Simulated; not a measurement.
# Be2Si (antifluorite type): independent-particle optics

How does Be2Si (antifluorite type) absorb light if electrons and holes don't interact? The runs, in order: optics with PBE on 6×6×6; optics with r2SCAN on 6×6×6.

Program: an electronic-structure code. Level of theory: plane waves, PAW; no local fields, no excitons. These are calculated values, not measurements.

### 1 The structure to begin with

The structure is cubic, space group Fm-3m (No. 225). The conventional cell has a = 5.283 Å, b = 5.283 Å, c = 5.283 Å, α = 90.00°, β = 90.00°, γ = 90.00°. Si (site symmetry m-3m) has 8 Be at 2.29 Å in its first shell of neighbours. Be (site symmetry -43m) is surrounded by 4 Si at 2.29 Å.

As a file:

```xyz
3
Lattice="0.0000 2.6414 2.6414 2.6414 0.0000 2.6414 2.6414 2.6414 0.0000" Properties=species:S:1:pos:R:3 pbc="T T T"
Si    0.0000    0.0000    0.0000
Be    1.3207    1.3207    1.3207
Be    3.9621    3.9621    3.9621
```

Cell and atoms come from an earlier r2SCAN relaxation.

### 2 Optics, PBE

Contents of input.yaml:

```yaml
crystal:
  lattice:
    - [0.0, 2.6413830409, 2.6413830409]
    - [2.6413830409, 0.0, 2.6413830409]
    - [2.6413830409, 2.6413830409, 0.0]
  atoms:
    - { symbol: Si, position: [0.0, 0.0, 0.0] }
    - { symbol: Be, position: [0.25, 0.25, 0.25] }
    - { symbol: Be, position: [0.75, 0.75, 0.75] }
kpoints:
  mp_grid: { grid: [6, 6, 6] }
hamiltonian:
  xc: pbe
scf:
  occupations: { method: fermi_dirac, width: 0.02 }
output:
  optics:
    e_range: [0, 12]
    de: 0.05
    sigma: 0.1
    bands: { spectra_wanted_up_to: 12 }
  write_density: true
  write_potential: true
  elf: true
  volumetric_format: npy
```

Launch:

```bash
dft run input.yaml --threads 4 --pin off --max-ram 3686MiB --backend cpu --events-out ev --progress --plain --runs-dir out
```

The program printed:

```text
Warning: RAYON_NUM_THREADS=4 ignored (pool sized by the plan → 4); use --threads N
Engine: dft, aarch64-unknown-linux-gnu
Pseudopotentials: kind: paw
Pseudopotential: Si, paw, valence charge 4, recommended cutoff 420 eV (normal), Si.paw
Pseudopotential: Be, paw, valence charge 2, recommended cutoff 420 eV (normal), Be.paw
Functional definition: PBE
  parameter kappa = 0.804
  parameter beta = 0.06672455060314922
  exchange = pbe_x(kappa = kappa, mu = beta*pi^2/3)
  correlation = pbe_c(beta = beta)
Crystal: 3 atoms, lattice volume = 36.857 Å³
Basis set: ecut = 420 eV, 725 PW (Γ)
Bands: 8, of which v1, the nominal top of the filled ones, is band 4 counted from 1 (3 counted from 0)
Symmetry: 48 space group operations
Space group: Fm-3m (ITA 225), of the structure as read, at distance tolerance 3.3e-5 Å
k-points: 16 of 216
Non-local potential: Si, projectors of the file, l = 0: 2, l = 1: 2, l = 2: 2
Non-local potential: Be, projectors of the file, l = 0: 2, l = 1: 2, l = 2: 1
PAW form: soft (Blöchl's): semilocal exchange-correlation on the pseudo side does not see the compensation charge
PAW one-centre angular grid: Si, 110 points (default); XC on 64 Gauss nodes
PAW one-centre angular grid: Be, 110 points (default); XC on 64 Gauss nodes
Initial density: superposition of atomic densities (neutral atoms: chi_scale 0, normalization atom), corrected by the library's trained network
Initial wavefunctions: pseudopotential atomic-orbital guess
Functional: x = pbe(κ = 0.804, μ = 0.2195149727645171), c = pbe(β = 0.06672455060314922)
SCF iter   1: F=—  HF=-820.603369 eV  |F-HF|=—  |Δ(HF+E_count)|=         —  Δρ=9.25e-4  dr2=3.79e-4  ethr=1.77e-3  ⟨swp⟩=6.0  Hψ=1097  notcnv=0
preconditioner: auto → none  [insulator: Δε(μ)=0.135 eV  Ē_g=8.932 eV  σ=0.020 eV  W_gap=0.93  n_scr=8 (ndim 8)  ℏωp=17.3 eV  f_vac=0.000  D(μ)=0.12/eV (n_scr^D=0)  ε∞_Penn≈4.8]
SCF iter   2: F=—  HF=-820.603842 eV  |F-HF|=—  |Δ(HF+E_count)|=   4.73e-4  Δρ=4.96e-4  dr2=1.14e-4  ethr=4.74e-6  ⟨swp⟩=2.2  Hψ=353  notcnv=0  defer=1
SCF iter   3: F=—  HF=-820.604043 eV  |F-HF|=—  |Δ(HF+E_count)|=   2.00e-4  Δρ=1.74e-4  dr2=1.85e-5  ethr=1.43e-6  ⟨swp⟩=2.0  Hψ=223  notcnv=0  defer=1
SCF iter   4: F=—  HF=-820.604037 eV  |F-HF|=—  |Δ(HF+E_count)|=   5.36e-6  Δρ=4.13e-5  dr2=9.88e-7  ethr=2.31e-7  ⟨swp⟩=2.2  Hψ=189  notcnv=0  defer=1
SCF iter   5: F=—  HF=-820.604036 eV  |F-HF|=—  |Δ(HF+E_count)|=   1.03e-6  Δρ=1.03e-5  dr2=6.62e-8  ethr=1.23e-8  ⟨swp⟩=2.0  Hψ=188  notcnv=0  defer=1
SCF iter   6: F=—  HF=-820.604036 eV  |F-HF|=—  |Δ(HF+E_count)|=   1.42e-8  Δρ=2.85e-6  dr2=5.11e-9  ethr=8.28e-10  ⟨swp⟩=2.6  Hψ=191  notcnv=0  defer=1
SCF iter   7: F=—  HF=-820.604036 eV  |F-HF|=—  |Δ(HF+E_count)|=   1.55e-9  Δρ=4.67e-7  dr2=1.36e-10  ethr=6.39e-11  ⟨swp⟩=2.6  Hψ=192  notcnv=0  defer=1
SCF iter   8: F=-820.604036 eV  HF=-820.604036 eV  |F-HF|=4.55e-13  |Δ(HF+E_count)|=  5.05e-11  Δρ=2.92e-8  dr2=5.43e-13  ethr=1.00e-12  ⟨swp⟩=1.4  Hψ=392  notcnv=0
SCF 1 converged in 8 iterations: F = -820.604036 eV  dr2 = 5.43e-13
NSCF: frozen V_eff on 16 k-points
Optics k sum: 0 of 16 k-points
[...]
output.optics: what the bands over the 16 summed would add to eps1, eps2 and the energy-loss function is held between a lower and an upper bound (6 Lanczos steps). eps1, eps2 and their loss function (loss_summed_bands) are given on every row as the summed bands alone make them. Along an axis, on a row where the two bounds hold the loss function to about 1 % of the greater of itself and 0.5 % of |1/eps|, its cell (loss_completed) is given, with the completed eps1 and eps2 that it is formed of (a cell that is left empty reads nan in the table and null in the record). The two bounds hold it so along every axis on all 240 rows up to 12.000 eV. The run works to bound the rows up to 12.000 eV and no higher ones: a peak of the loss function over that energy may be left empty with no warning. To have the run work for it, set output.optics.bands.spectra_wanted_up_to to a higher energy. perfect_screening_sum, loss_f_sum_n_eff and, beside carriers, perfect_screening_limit are those of loss_summed_bands: over the bounded function the two sums would run over rows that are not all bounded, and lack what the bands left out lay past the top of the energy grid. Bounded is said of the bands left out alone, which are those that the basis at basis.ecutwfc holds: it says nothing of that cutoff, of the k-point mesh, of what the sum inside its cells errs by (eps2_relative_error), of the factors of all_electron_strengths, nor of how far the SCF is converged. The bands left out are taken at the k-points, and what their mean over the points' cells stands off that by is in neither bound: the run's estimate of it, which the test of a row counts in, is 0.06 % of |eps| at the most among the values given; where the mean stood off by over 0.5 % the points' spread read 0.1 to 3 times that
SCF converged after 8 iterations
Free energy (F): -820.604036 eV
Harris-Foulkes:  -820.604036 eV  (|F-HF|=4.55e-13)
Internal energy: -820.603810 eV  (E = F + TS)
E sigma→0 (E₀):  -820.603923 eV
Entropy (-TS):   -0.000226 eV (-0.075 meV/atom)
Fermi energy:    7.202307 eV
--- Per-component energies (eV) ---
  E_band       = 16.217524
  E_kinetic    = 79.731418
  E_local      = -19.682416  (includes V_loc(G=0)·N_el)
  E_nonlocal   = 35.157738
  E_hartree    = 6.774557
  E_xc         = -93.716066
  E_vxc        = -87.097160  (∫ρ·V_xc dr)
  E_paw        = -632.045410  (= ΣΔE_a)
  E_vpaw       = -5.441178  (= ΣTr[D̂ρ^β])
  E_aug_tail   = 0.000005  (compensation charges beyond the density's cutoff)
  E_ewald      = -196.823636
  E_smearing   = -0.000226  (= −TS)
  E_closure    = -0.000000  (closes the sum)
  Σ components = -820.604036   (vs F -820.604036, Δ=0.00e0)
--- Band table (eV; the first three rows and the last of 16) ---
  k-point 0: bands = ["-4.6672", "7.7721", "7.7721", "7.7721", "8.1826", "8.1826", "8.1826", "13.4378"]
  k-point 1: bands = ["-4.3082", "4.7995", "6.8089", "6.8089", "9.1732", "9.1732", "9.6549", "13.4047"]
  k-point 2: bands = ["-3.2810", "1.7560", "6.1841", "6.1841", "8.9949", "8.9949", "9.8959", "13.7616"]
  k-point 15: bands = ["-1.1385", "1.3419", "2.4751", "2.5672", "8.9978", "10.0322", "12.5055", "14.5646"]
```

It took 3.3 s on 4 threads of Arm Neoverse V1, shared host; peak memory 0.5 GiB.

optics.tsv begins:

```
# eps2_relative_error = 0.0016
# drude_weight_relative_error = 0.0280
# drude_damping_ev = 0e0
# drude_plasma_energy_squared_ev2(xx yy zz xy xz yz) = 9.675401 9.675401 9.675401 -0.000000 -0.000000 -0.000000
# drude_plasma_energy_ev(xx yy zz) = 3.110531 3.110531 3.110531
# f_sum_n_eff(xx yy zz) = 7.211272 7.211272 7.211272 of n_electrons = 8.000000
# n_bands = 16
# n_bands_set_by = photon_energy
# valid_up_to_ev = 15.087962
```

The dielectric function from optics.tsv (isotropic), one row in 8 (narrow peaks fall between the rows):

```tsv
E (eV)	ε₂ xx	ε₁ xx
0.05	3.33	-3832.60
0.45	10.19	-16.61
0.85	16.39	8.11
1.25	10.37	9.72
1.65	8.17	14.69
2.05	8.96	19.85
2.45	16.18	24.90
2.85	30.48	23.62
3.25	34.68	10.58
3.65	37.93	-2.73
4.05	21.30	-14.93
4.45	15.87	-10.28
4.85	11.42	-11.19
5.25	8.44	-9.57
5.65	6.36	-8.34
6.05	5.02	-7.15
6.45	4.07	-6.39
6.85	3.17	-5.55
7.25	2.63	-4.81
7.65	2.20	-4.28
8.05	1.79	-3.78
8.45	1.49	-3.31
8.85	1.26	-2.90
9.25	1.08	-2.54
9.65	0.93	-2.22
10.05	0.86	-1.94
10.45	0.77	-1.74
10.85	0.69	-1.56
11.25	0.58	-1.37
11.65	0.53	-1.19
```

Tallest peaks of ε₂: 17.0 at 0.75 eV, 37.9 at 3.65 eV.

### 3 Optics, r2SCAN

input.yaml, as its differences from that of step 2:

```diff
@@ -12,3 +12,3 @@
 hamiltonian:
-  xc: pbe
+  xc: r2scan
 scf:
```

Launch:

```bash
dft run input.yaml --threads 4 --pin off --max-ram 3686MiB --backend cpu --events-out ev --progress --plain --runs-dir out
```

The program printed:

```text
Warning: RAYON_NUM_THREADS=4 ignored (pool sized by the plan → 4); use --threads N
Engine: dft, aarch64-unknown-linux-gnu
Pseudopotentials: kind: paw
Pseudopotential: Si, paw, valence charge 4, recommended cutoff 500 eV (meta_gga), Si.paw
Pseudopotential: Be, paw, valence charge 2, recommended cutoff 500 eV (meta_gga), Be.paw
Functional definition: r2SCAN
  parameter k0 = 0.174
  parameter k1 = 0.065
  parameter a1 = 4.9479
  exchange = r2scan_x(k0 = k0, k1 = k1, a1 = a1)
  correlation = r2scan_c
Crystal: 3 atoms, lattice volume = 36.857 Å³
Basis set: ecut = 500 eV, 941 PW (Γ), exchange–correlation on 120×120×120 points (64 copies of the dense FFT grid, shifted against one another)
Bands: 8, of which v1, the nominal top of the filled ones, is band 4 counted from 1 (3 counted from 0)
Symmetry: 48 space group operations
Space group: Fm-3m (ITA 225), of the structure as read, at distance tolerance 3.3e-5 Å
k-points: 16 of 216
Non-local potential: Si, projectors of the file, l = 0: 2, l = 1: 2, l = 2: 2
Non-local potential: Be, projectors of the file, l = 0: 2, l = 1: 2, l = 2: 1
PAW form: soft (Blöchl's): semilocal exchange-correlation on the pseudo side does not see the compensation charge
PAW frozen core: Si, regenerated for the run's functional (the file was generated under x = pbe(κ = 0.804, μ = 0.2195149727645171), c = pbe(β = 0.06672455060314922))
PAW frozen core: Be, regenerated for the run's functional (the file was generated under x = pbe(κ = 0.804, μ = 0.2195149727645171), c = pbe(β = 0.06672455060314922))
PAW one-centre angular grid: Si, 302 points (default); XC on 160 Gauss nodes
PAW one-centre angular grid: Be, 302 points (default); XC on 255 of its mesh's 2635 points in the sphere
Initial density: superposition of atomic densities (neutral atoms: chi_scale 0, normalization atom), corrected by the library's trained network
Initial wavefunctions: pseudopotential atomic-orbital guess
Functional: x = r2scan, c = r2scan; τ floored in thin density (d = 2e-4 eV/Å³)
SCF iter   1: F=—  HF=-824.908740 eV  |F-HF|=—  |Δ(HF+E_count)|=         —  Δρ=3.76e-3  dr2=4.61e-3  dr2_τ=4.53e-2  ethr=1.77e-3  ⟨swp⟩=6.2  Hψ=1144  notcnv=0
preconditioner: auto → none  [insulator: Δε(μ)=0.166 eV  Ē_g=9.564 eV  σ=0.020 eV  W_gap=0.97  n_scr=8 (ndim 8)  ℏωp=17.3 eV  f_vac=0.000  D(μ)=0.06/eV (n_scr^D=0)  ε∞_Penn≈4.3]
SCF iter   2: F=—  HF=-824.969232 eV  |F-HF|=—  |Δ(HF+E_count)|=   6.05e-2  Δρ=2.30e-3  dr2=1.52e-3  dr2_τ=1.15e-5  ethr=5.76e-5  ⟨swp⟩=2.9  Hψ=416  notcnv=0  defer=1
SCF iter   3: F=—  HF=-824.969483 eV  |F-HF|=—  |Δ(HF+E_count)|=   2.51e-4  Δρ=3.66e-4  dr2=3.39e-5  dr2_τ=2.08e-6  ethr=1.90e-5  ⟨swp⟩=2.8  Hψ=250  notcnv=0  defer=1
SCF iter   4: F=—  HF=-824.969549 eV  |F-HF|=—  |Δ(HF+E_count)|=   6.63e-5  Δρ=9.90e-5  dr2=2.55e-6  dr2_τ=6.14e-8  ethr=4.23e-7  ⟨swp⟩=2.0  Hψ=186  notcnv=0  defer=1
SCF iter   5: F=—  HF=-824.969546 eV  |F-HF|=—  |Δ(HF+E_count)|=   3.35e-6  Δρ=3.13e-5  dr2=2.14e-7  dr2_τ=6.83e-9  ethr=3.18e-8  ⟨swp⟩=2.4  Hψ=186  notcnv=0  defer=1
SCF iter   6: F=—  HF=-824.969553 eV  |F-HF|=—  |Δ(HF+E_count)|=   6.70e-6  Δρ=2.06e-6  dr2=1.56e-9  dr2_τ=1.91e-11  ethr=2.67e-9  ⟨swp⟩=2.0  Hψ=189  notcnv=0  defer=1
SCF iter   7: F=—  HF=-824.969553 eV  |F-HF|=—  |Δ(HF+E_count)|=  2.06e-10  Δρ=5.08e-7  dr2=6.47e-11  dr2_τ=1.86e-12  ethr=1.94e-11  ⟨swp⟩=2.0  Hψ=185  notcnv=0  defer=1
SCF iter   8: F=-824.969553 eV  HF=-824.969553 eV  |F-HF|=5.23e-12  |Δ(HF+E_count)|=  1.36e-10  Δρ=1.04e-7  dr2=3.00e-12  dr2_τ=5.10e-14  ethr=1.00e-12  ⟨swp⟩=2.6  Hψ=273  notcnv=0
SCF 1 converged in 8 iterations: F = -824.969553 eV  dr2 = 3.00e-12
NSCF: frozen V_eff on 16 k-points
Optics k sum: 0 of 16 k-points
[...]
output.optics: what the bands over the 16 summed would add to eps1, eps2 and the energy-loss function is held between a lower and an upper bound (6 Lanczos steps). eps1, eps2 and their loss function (loss_summed_bands) are given on every row as the summed bands alone make them. Along an axis, on a row where the two bounds hold the loss function to about 1 % of the greater of itself and 0.5 % of |1/eps|, its cell (loss_completed) is given, with the completed eps1 and eps2 that it is formed of (a cell that is left empty reads nan in the table and null in the record). The two bounds hold it so along every axis on all 240 rows up to 12.000 eV. The run works to bound the rows up to 12.000 eV and no higher ones: a peak of the loss function over that energy may be left empty with no warning. To have the run work for it, set output.optics.bands.spectra_wanted_up_to to a higher energy. perfect_screening_sum, loss_f_sum_n_eff and, beside carriers, perfect_screening_limit are those of loss_summed_bands: over the bounded function the two sums would run over rows that are not all bounded, and lack what the bands left out lay past the top of the energy grid. Bounded is said of the bands left out alone, which are those that the basis at basis.ecutwfc holds: it says nothing of that cutoff, of the k-point mesh, of what the sum inside its cells errs by (eps2_relative_error), of the factors of all_electron_strengths, nor of how far the SCF is converged. The bands left out are taken at the k-points, and what their mean over the points' cells stands off that by is in neither bound: the run's estimate of it, which the test of a row counts in, is 0.05 % of |eps| at the most among the values given; where the mean stood off by over 0.5 % the points' spread read 0.1 to 3 times that
SCF converged after 8 iterations
Free energy (F): -824.969553 eV
Harris-Foulkes:  -824.969553 eV  (|F-HF|=5.23e-12)
Internal energy: -824.969402 eV  (E = F + TS)
E sigma→0 (E₀):  -824.969477 eV
Entropy (-TS):   -0.000150 eV (-0.050 meV/atom)
Fermi energy:    7.259759 eV
--- Per-component energies (eV) ---
  E_band       = 14.085943
  E_kinetic    = 79.648129
  E_local      = -18.488902  (includes V_loc(G=0)·N_el)
  E_nonlocal   = 33.804716
  E_hartree    = 6.872950
  E_xc         = -88.456285
  E_vxc        = -93.118162  (∫ρ·V_xc dr)
  E_paw        = -641.425891  (= ΣΔE_a)
  E_vpaw       = -5.191549  (= ΣTr[D̂ρ^β])
  E_aug_tail   = 0.000003  (compensation charges beyond the density's cutoff)
  E_vtau       = 3.685812  (kinetic-family band-sum trace: ∫τ·v_τ [+ j·A + Jᵃ·Aᵃ] dr)
  E_ewald      = -196.823636
  E_core_change = -0.100487  (= ΣΔE_core)
  E_smearing   = -0.000150  (= −TS)
  E_closure    = 0.000000  (closes the sum)
  Σ components = -824.969553   (vs F -824.969553, Δ=0.00e0)
--- Band table (eV; the first three rows and the last of 16) ---
  k-point 0: bands = ["-5.3444", "7.9210", "7.9210", "7.9210", "8.2506", "8.2506", "8.2506", "14.2368"]
  k-point 1: bands = ["-4.9611", "4.7084", "6.8365", "6.8365", "9.3822", "9.3822", "9.9364", "13.8555"]
  k-point 2: bands = ["-3.8634", "1.4748", "6.1590", "6.1590", "9.2181", "9.2181", "10.2303", "14.4644"]
  k-point 15: bands = ["-1.5376", "0.9774", "2.2030", "2.3676", "9.1990", "10.3561", "12.9995", "15.1443"]
```

Run time: 4.6 s. Hardware: 4 threads of Arm Neoverse V1, shared host; peak memory 0.59 GiB.

optics.tsv begins:

```
# eps2_relative_error = 0.0018
# drude_weight_relative_error = 0.0043
# drude_damping_ev = 0e0
# drude_plasma_energy_squared_ev2(xx yy zz xy xz yz) = 9.976700 9.976700 9.976700 0.000000 -0.000000 0.000000
# drude_plasma_energy_ev(xx yy zz) = 3.158591 3.158591 3.158591
# f_sum_n_eff(xx yy zz) = 7.659402 7.659402 7.659402 of n_electrons = 8.000000
# n_bands = 16
# n_bands_set_by = photon_energy
# valid_up_to_ev = 16.037636
```

The dielectric function from optics.tsv (isotropic), one row in 15 (narrow peaks fall between the rows):

```csv
E (eV),ε₂ xx,ε₁ xx
0.05,3.27,-3956.90
0.80,14.16,9.77
1.55,7.82,11.35
2.30,8.49,19.17
3.05,25.27,23.82
3.80,34.55,3.19
4.55,15.26,-11.72
5.30,10.18,-9.81
6.05,6.12,-7.70
6.80,4.11,-5.98
7.55,2.70,-4.75
8.30,1.99,-3.78
9.05,1.42,-3.01
9.80,1.06,-2.39
10.55,0.84,-1.84
11.30,0.69,-1.51
```

Tallest peaks of ε₂: 16.2 at 0.90 eV, 35.7 at 3.95 eV, 14.2 at 4.85 eV.

### 4 Comparison

| level | mesh | tallest peak of ε₂ | time |
| --- | --- | --- | --- |
| PBE | 6×6×6 | 37.9 at 3.65 eV | 3.3 s |
| r2SCAN | 6×6×6 | 35.7 at 3.95 eV | 4.6 s |

### 5 Results

```
                  quantity            value
   tallest peak of ε₂, PBE  37.9 at 3.65 eV
tallest peak of ε₂, r2SCAN  35.7 at 3.95 eV
```

The bands overlap (by 0.6 to 0.7 eV on the mesh), so no ε∞ is quoted there; free carriers add a Drude term, which without damping shows in ε₁ alone. For such bands the peaks and the Drude weight on a 6×6×6 mesh aren't converged.
